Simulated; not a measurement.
# CH6SZn (built from SMILES S.[CH3][ZnH]): search for a transition state

Is there a first-order saddle for this four-centre ligand exchange, which should form Zn1–S5, H2–H4 and break Zn1–H2, H4–S5, and which two structures does it connect?

Method: PBE0-D4, def2-SVP first, then def2-TZVP; program: unnamed code, Gaussian basis.

152 further runs of the same task are left out: 152 set aside as unsound or not needed.

## Step 1: The starting structure

The guess: 9 atoms, charge 0, spin multiplicity 1.

Atoms are counted from 1 here; the program's logs count them from 0.

Bond lengths: Zn1–H2 1.890 Å, Zn1–C3 2.018 Å, Zn1–S5 2.527 Å, C3–H6 1.085 Å, C3–H7 1.083 Å, C3–H8 1.083 Å, S5–H9 1.325 Å. Angles: H2–Zn1–C3 134.9°, H2–Zn1–S5 75.3°, C3–Zn1–S5 144.4°, Zn1–C3–H6 108.3°, Zn1–C3–H7 112.1°, Zn1–C3–H8 110.7°, H6–C3–H7 108.4°, H6–C3–H8 108.7°, H7–C3–H8 108.5°, Zn1–S5–H9 96.7°.

Coordinates:

```xyz
9
CH6SZn
Zn    0.15140    0.05650    0.11720
H     0.63190   -0.22700    1.92300
C     0.08970   -1.09610   -1.53860
H    -0.04200    0.61620    2.16400
S    -1.03220    1.89040    1.39000
H    -0.90130   -1.53090   -1.61510
H     0.28290   -0.52550   -2.43880
H     0.81610   -1.89650   -1.47580
H     0.00350    2.71300    1.47400
```

Distances that are to change: Zn1–S5 2.53 Å, H2–H4 1.11 Å, Zn1–H2 1.89 Å, H4–S5 1.79 Å.

## Step 2: Constrained relaxation of the guess

Input file hold/in.yaml:

```yaml
crystal:
  periodic: [false, false, false]
  atoms:
    - {symbol: Zn, position_ang: [0.151400, 0.056500, 0.117200]}
    - {symbol: H, position_ang: [0.631900, -0.227000, 1.923000]}
    - {symbol: C, position_ang: [0.089700, -1.096100, -1.538600]}
    - {symbol: H, position_ang: [-0.042000, 0.616200, 2.164000]}
    - {symbol: S, position_ang: [-1.032200, 1.890400, 1.390000]}
    - {symbol: H, position_ang: [-0.901300, -1.530900, -1.615100]}
    - {symbol: H, position_ang: [0.282900, -0.525500, -2.438800]}
    - {symbol: H, position_ang: [0.816100, -1.896500, -1.475800]}
    - {symbol: H, position_ang: [0.003500, 2.713000, 1.474000]}
basis:
  gaussian: {orbitals: def2-SVP}
hamiltonian: {xc: pbe0, dispersion: d4}
relax: {f_tol: 0.04, max_steps: 150, escape_saddle: false, constraints: [{distance: [0, 4]}, {distance: [1, 3]}, {distance: [0, 1]}, {distance: [3, 4]}]}
```

Started as:

```console
$ dft run in.yaml --threads 4 --pin off --events-out ev --progress --plain --max-ram 9574MiB
```

After this run come: Force constants to start from; Saddle search in the small basis; Saddle search in triple zeta; Vibrations at the point found; Relaxing after a step of 0.30 Å one way along the mode; Relaxing after a step of 0.30 Å the other way along the mode.

Q: Predict the outcome of this session. Wanted: imaginary mode; barrier from the start side; barrier from the end side; energy of the step; pairs that change; zero-point energy at the saddle.

The runs gave:

| quantity | value |
| --- | --- |
| imaginary mode | 1060i cm⁻¹ |
| barrier from the start side | 67.1 kJ/mol |
| barrier from the end side | 134.9 kJ/mol |
| energy of the step | -67.8 kJ/mol |
| pairs that change | Zn1–S5 formed, H2–H4 formed, Zn1–H2 broken, H4–S5 broken |
| zero-point energy at the saddle | 1.528 eV |

What this shows: The point has a single imaginary mode (1060i cm⁻¹), as a transition state must. The two relaxations end on the structures that were planned. At PBE0-D4/def2-TZVP the electronic barrier is 67.1 kJ/mol, about 27 kT at 298 K, and the step runs 67.8 kJ/mol downhill. The barrier is thin enough for tunnelling; the leading (Wigner) term alone is a factor of 2.1 at 298 K. These are plain relaxations, not an intrinsic reaction coordinate. The ends are the nearest minima, not always the lowest complexes.

Time and hardware: 160 of the runs behind this (inputs of 2 to 9 atoms) took 0.15 s to 2.7 min of wall time each (median 3.9 s), on 4 threads of Intel Xeon at 2.5 GHz. Among them: PBE0-D4/def2-SVP (5 runs, 9 atoms), 1.7 s to 2 min each; PBE0-D4/def2-TZVPP (7 runs, 2 to 9 atoms), 0.2 to 5.5 s each; PBE0-D4/def2-TZVP relaxation (4 runs, 2 to 7 atoms), 0.25 to 12 s each; PBE0-D4/def2-TZVP vibrational analysis (7 runs, 2 to 9 atoms), 0.66 s to 2.6 min each; PBE0-D4/def2-TZVP (2 runs, 9 atoms), 76 s to 2.7 min each. This isn't a like-for-like benchmark. The hosts were shared with other jobs. The program was a development build.
